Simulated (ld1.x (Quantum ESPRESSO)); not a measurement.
# Changing the settings of an ultrasoft potential for Mn

Aim: generate and test one potential in full, then change one design choice at a time and see what happens to hardness, ghosts and transferability.

Method: ld1.x (Quantum ESPRESSO) 7.5, LDA (PZ), fully relativistic.

2 further runs of the same task are left out: 2 set aside as unsound or not needed.

**1. Starting point**

Typed settings, in words:

- element: manganese (Mn, Z = 25)
- type: ultrasoft
- frozen core: [Ar]
- valence charge: 7
- reference configuration: 3d5 4s2 4p0
- partial waves: 4s (bound): rcut 2.45, rcutus 2.70 bohr; 4s channel at 1.3 Ry: rcut 2.45, rcutus 2.70 bohr; 4p (bound, empty): rcut 3.40, rcutus 3.60 bohr; 4p channel at 1.7 Ry: rcut 3.40, rcutus 3.60 bohr; 3d (bound): rcut 1.70, rcutus 2.10 bohr; 3d channel at -0.2 Ry: rcut 1.70, rcutus 2.10 bohr
- local potential: all-electron potential smoothed inside 1.60 bohr (lloc = -1)
- core correction: Bessel-smoothed model core, default radius (core density twice the valence density)
- augmentation charge: built from norm-conserving waves at rcut, not smoothed further

An earlier all-electron run gives the scale for the radii.

All-electron outer shells of the reference configuration (LDA (PZ), scalar-relativistic, ld1.x):

| shell | level (eV) | outermost node (bohr) | outermost maximum (bohr) |
| --- | --- | --- | --- |
| 3s | -85.40 | 0.34 | 0.74 |
| 3p | -54.49 | 0.31 | 0.75 |
| 3d | -7.01 | – | 0.75 |
| 4s | -5.29 | 1.06 | 2.47 |
| 4p | -1.47 | 1.16 | 3.38 |

**2. The first potential**

Contents of Mn.in:

```
 &input
   title='Mn', zed=25., rel=2, dft='PZ', iswitch=3,
   config='[Ar] 3d5 4s2 4p0', rel_dist='average',
   nld=5, rlderiv=3.90, eminld=-3.0, emaxld=5.0, deld=0.02
 /
 &inputp
   pseudotype=3, tm=.true., lloc=-1, rcloc=1.60,
   nlcc=.true., new_core_ps=.true.,
   file_pseudopw='Mn.UPF', file_wfcaegen='ae.wfc', file_wfcncgen='nc.wfc', file_beta='beta', file_chi='chi', file_wfcusgen='us.wfc'
 /
6
4S  1  0   2.00   0.00  2.45  2.70  0.0
4S  1  0   0.00   1.30  2.45  2.70  0.0
4P  2  1   0.00   0.00  3.40  3.60  0.0
4P  2  1   0.00   1.70  3.40  3.60  0.0
3D  3  2   5.00   0.00  1.70  2.10  0.0
3D  3  2   0.00  -0.20  1.70  2.10  0.0
 &test
   configts(1)='3d5 4s2 4p0'
 /
```

Run with:

```sh
$ ld1.x < Mn.in > Mn.out
```

The output, Mn.out (without the banner and most projector matrices):

```text
     Program LD1 v.7.5
     --------------------------- All-electron run ----------------------------

     Mn
     dirac relativistic calculation

     atomic number is 25.00
     dft =PZ   lsd =0 sic =0 latt =0  beta=0.20 tr2=1.0E-14
     Exchange-correlation= PZ
                           (   1   1   0   0   0   0   0)
     mesh =1187 r(mesh) = 100.09544 a.u. xmin = -7.00 dx = 0.01250
     1 Ry =  13.60569312 eV, c = 137.03599908

     n l j   nl                  e(Ry)          e(Ha)          e(eV)
     Spin orbit split results
     1 0 0.5 1S 1( 2.00)      -471.3703      -235.6851     -6413.3190
     2 0 0.5 2S 1( 2.00)       -54.5370       -27.2685      -742.0135
     2 1 0.5 2P 1( 2.00)       -46.7850       -23.3925      -636.5421
     2 1 1.5 2P 1( 4.00)       -46.0204       -23.0102      -626.1388
     3 0 0.5 3S 1( 2.00)        -6.2757        -3.1379       -85.3858
     3 1 0.5 3P 1( 2.00)        -4.0668        -2.0334       -55.3319
     3 1 1.5 3P 1( 4.00)        -3.9727        -1.9863       -54.0508
     3 2 1.5 3D 1( 2.00)        -0.5203        -0.2601        -7.0789
     3 2 2.5 3D 1( 3.00)        -0.5116        -0.2558        -6.9600
     4 0 0.5 4S 1( 2.00)        -0.3887        -0.1944        -5.2891
     4 1 0.5 4P 1( 0.00)        -0.1105        -0.0553        -1.5036
     4 1 1.5 4P 1( 0.00)        -0.1073        -0.0537        -1.4604
     Averaged results
     1 0     1S 1( 2.00)      -471.3703      -235.6851     -6413.3190
     2 0     2S 1( 2.00)       -54.5370       -27.2685      -742.0135
     2 1     2P 1( 6.00)       -46.2752       -23.1376      -629.6065
     3 0     3S 1( 2.00)        -6.2757        -3.1379       -85.3858
     3 1     3P 1( 6.00)        -4.0040        -2.0020       -54.4779
     3 2     3D 1( 5.00)        -0.5150        -0.2575        -7.0076
     4 0     4S 1( 2.00)        -0.3887        -0.1944        -5.2891
     4 1     4P 1( 0.00)        -0.1084        -0.0542        -1.4748

     final scf error:  1.2E-15 reached in  31 iterations

     Etot =   -2312.316004 Ry,   -1156.158002 Ha,  -31460.661949 eV

     Ekin =    2340.818742 Ry,    1170.409371 Ha,   31848.461455 eV
     Encl =   -5528.757449 Ry,   -2764.378724 Ha,  -75222.577199 eV
     Eh   =     975.124632 Ry,     487.562316 Ha,   13267.246501 eV
     Exc  =     -99.501929 Ry,     -49.750964 Ha,   -1353.792706 eV

     normalization and overlap integrals

     s(1S/1S) =  1.000000  <r> =   0.0610  <r2> =    0.0050  r(max) =   0.0400
     s(2S/2S) =  1.000000  <r> =   0.2799  <r2> =    0.0926  r(max) =   0.2331
     s(2P/2P) =  1.000000  <r> =   0.2454  <r2> =    0.0742  r(max) =   0.1861
     s(2P/2P) =  1.000000  <r> =   0.2484  <r2> =    0.0759  r(max) =   0.1885
     s(3S/3S) =  1.000000  <r> =   0.8531  <r2> =    0.8413  r(max) =   0.7361
     s(3P/3P) =  1.000000  <r> =   0.8991  <r2> =    0.9553  r(max) =   0.7454
     s(3P/3P) =  1.000000  <r> =   0.9084  <r2> =    0.9752  r(max) =   0.7547
     s(3D/3D) =  1.000000  <r> =   1.2187  <r2> =    2.0104  r(max) =   0.7547
     s(3D/3D) =  1.000000  <r> =   1.2255  <r2> =    2.0347  r(max) =   0.7547
     s(4S/4S) =  1.000000  <r> =   3.0683  <r2> =   10.9397  r(max) =   2.4747
     s(4P/4P) =  1.000000  <r> =   4.3699  <r2> =   22.8159  r(max) =   3.3825
     s(4P/4P) =  1.000000  <r> =   4.4189  <r2> =   23.3291  r(max) =   3.3825

     ------------------------ End of All-electron run ------------------------

     --------------------- Generating US pseudopotential ---------------------

      Generating local potential from pseudized AE potential:
      Matching radius rcloc =   1.6000

      Local pseudo, rcloc= 1.618 Estimated cut-off energy=     9.44 Ry

      Computing core charge for nlcc:

       r > 1.08 : true rho core
      Core charge pseudized with two Bessel functions
      Integrated core pseudo-charge :  10.38

     Fully relativistic calculation: |psi|^2

     Wfc 4S LC norm =  0.99997053 SC norm =  0.00002871 missing  0.00000076

     Wfc 4P LC norm =  0.99998565 SC norm =  0.00001428 missing  0.00000007

     Wfc 4P LC norm =  0.99998596 SC norm =  0.00001219 missing  0.00000186

     Wfc 3D LC norm =  0.99983458 SC norm =  0.00016542 missing  0.00000001

     Wfc 3D LC norm =  0.99983582 SC norm =  0.00016410 missing  0.00000008

      Wfc   4S  rcut= 2.475  Using Troullier-Martins method
      Wfc-us  4S rcutus= 2.667  Estimated cut-off energy=     6.37 Ry

      Wfc   4S  rcut= 2.475  Using Troullier-Martins method
      Wfc-us  4S rcutus= 2.667  Estimated cut-off energy=    10.71 Ry

      Wfc   4P  rcut= 3.425  Using Troullier-Martins method
      Wfc-us  4P rcutus= 3.601  Estimated cut-off energy=     5.83 Ry

      Wfc   4P  rcut= 3.425  Using Troullier-Martins method
      Wfc-us  4P rcutus= 3.601  Estimated cut-off energy=     5.82 Ry

      Wfc   4P  rcut= 3.425  Using Troullier-Martins method
      Wfc-us  4P rcutus= 3.601  Estimated cut-off energy=    12.35 Ry

      Wfc   4P  rcut= 3.425  Using Troullier-Martins method
      Wfc-us  4P rcutus= 3.601  Estimated cut-off energy=    12.30 Ry

      Wfc   3D  rcut= 1.701  Using Troullier-Martins method
      Wfc-us  3D rcutus= 2.077  Estimated cut-off energy=    27.22 Ry

      Wfc   3D  rcut= 1.701  Using Troullier-Martins method
      Wfc-us  3D rcutus= 2.077  Estimated cut-off energy=    27.20 Ry

      Wfc   3D  rcut= 1.701  Using Troullier-Martins method
      Wfc-us  3D rcutus= 2.077  Estimated cut-off energy=    34.68 Ry

      Wfc   3D  rcut= 1.701  Using Troullier-Martins method
      Wfc-us  3D rcutus= 2.077  Estimated cut-off energy=    34.17 Ry

     ------------------- End of pseudopotential generation -------------------

     [... the all-electron block is printed once more ...]


     Computing logarithmic derivative in   3.90553
     Computing logarithmic derivative in   3.90553
     Computing the partial wave expansion
     R is outside the sphere for l=    0 j= 0.50
     R is outside the sphere for l=    0 j= 0.50
     R is outside the sphere for l=    1 j= 0.50
     R is outside the sphere for l=    1 j= 0.50
     R is outside the sphere for l=    1 j= 1.50
     R is outside the sphere for l=    1 j= 1.50
     R is outside the sphere for l=    2 j= 1.50
     R is outside the sphere for l=    2 j= 1.50
     R is outside the sphere for l=    2 j= 2.50
     R is outside the sphere for l=    2 j= 2.50

     ---------------------- Testing the pseudopotential ----------------------

     Mn
     dirac relativistic calculation

     atomic number is 25.00   valence charge is  7.00
     dft =PZ   lsd =0 sic =0 latt =0  beta=0.20 tr2=1.0E-14
     mesh =1187 r(mesh) = 100.09544 xmin = -7.00 dx = 0.01250

     n l  j  nl             e AE (Ry)       e PS (Ry)    De AE-PS (Ry)
     3 2 1.5 3D   1( 2.00)       -0.52029       -0.52029        0.00000
     3 2 2.5 3D   1( 3.00)       -0.51155       -0.51155        0.00000
     1 0 0.5 4S   1( 2.00)       -0.38874       -0.38874        0.00000
     2 1 0.5 4P   1( 0.00)       -0.11051       -0.11051       -0.00000
     2 1 1.5 4P   1( 0.00)       -0.10734       -0.10734        0.00000

     eps = 5.2E-16  iter =  4

     Etot =   -2312.316004 Ry,   -1156.158002 Ha,  -31460.661949 eV
     Etotps =   -48.603142 Ry,     -24.301571 Ha,    -661.279430 eV

     Ekin =       9.088546 Ry,       4.544273 Ha,     123.655965 eV
     Encl =     -73.415813 Ry,     -36.707907 Ha,    -998.873027 eV
     Ehrt =      27.032230 Ry,      13.516115 Ha,     367.792230 eV
     Ecxc =     -28.820420 Ry,     -14.410210 Ha,    -392.121795 eV
     (Ecc =     -19.029300 Ry,      -9.514650 Ha,    -258.906823 eV)
     Epseu=      17.512316 Ry,       8.756158 Ha,     238.267197 eV

     ---------------------- End of pseudopotential test ----------------------
```

It took 2.9 s on 1 thread, shared host. (Generation and the later configuration tests together.)

**3. Transferability test**

Contents of Mn.test.in:

```
 &input
   title='Mn', zed=25., rel=2, dft='PZ', iswitch=2,
   config='[Ar] 3d5 4s2 4p0', rel_dist='average'
 /
 &test
   file_pseudo='Mn.UPF', nconf=8,
   configts(1)='3d5 4s2 4p0',
   configts(2)='3d5 4s1 4p0',
   configts(3)='3d5 4s0 4p0',
   configts(4)='3d4 4s0 4p0',
   configts(5)='3d6 4s1 4p0',
   configts(6)='3d6 4s0 4p0',
   configts(7)='3d4 4s2 4p1',
   configts(8)='3d5 4s0 4p2'
 /
```

Run with:

```sh
$ ld1.x < Mn.test.in > Mn.test.out
```

Mn.test.out, the pseudopotential blocks:

```text
     ---------------------- Testing the pseudopotential ----------------------

     Mn
     dirac relativistic calculation

     atomic number is 25.00   valence charge is  7.00
     dft =PZ   lsd =0 sic =0 latt =0  beta=0.20 tr2=1.0E-14
     mesh =1187 r(mesh) = 100.09544 xmin = -7.00 dx = 0.01250

     n l  j  nl             e AE (Ry)       e PS (Ry)    De AE-PS (Ry)
     3 2 1.5 3D   1( 2.00)       -0.52029       -0.52029        0.00000
     3 2 2.5 3D   1( 3.00)       -0.51155       -0.51155        0.00000
     1 0 0.5 4S   1( 2.00)       -0.38874       -0.38874        0.00000
     2 1 0.5 4P   1( 0.00)       -0.11051       -0.11051       -0.00000
     2 1 1.5 4P   1( 0.00)       -0.10734       -0.10734        0.00000

     eps = 5.2E-16  iter =  4

     Etot =   -2312.316004 Ry,   -1156.158002 Ha,  -31460.661949 eV
     Etotps =   -48.603142 Ry,     -24.301571 Ha,    -661.279430 eV

     Ekin =       9.088546 Ry,       4.544273 Ha,     123.655965 eV
     Encl =     -73.415813 Ry,     -36.707907 Ha,    -998.873027 eV
     Ehrt =      27.032230 Ry,      13.516115 Ha,     367.792230 eV
     Ecxc =     -28.820420 Ry,     -14.410210 Ha,    -392.121795 eV
     (Ecc =     -19.029300 Ry,      -9.514650 Ha,    -258.906823 eV)
     Epseu=      17.512316 Ry,       8.756158 Ha,     238.267197 eV

     ---------------------- End of pseudopotential test ----------------------
```

7 tests gave no usable energy difference (3d5 4s1 4p0; 3d5 4s0 4p0; 3d4 4s0 4p0; 3d6 4s1 4p0; others); the test run stopped with "negative rho".

[end of part 1 of 2]
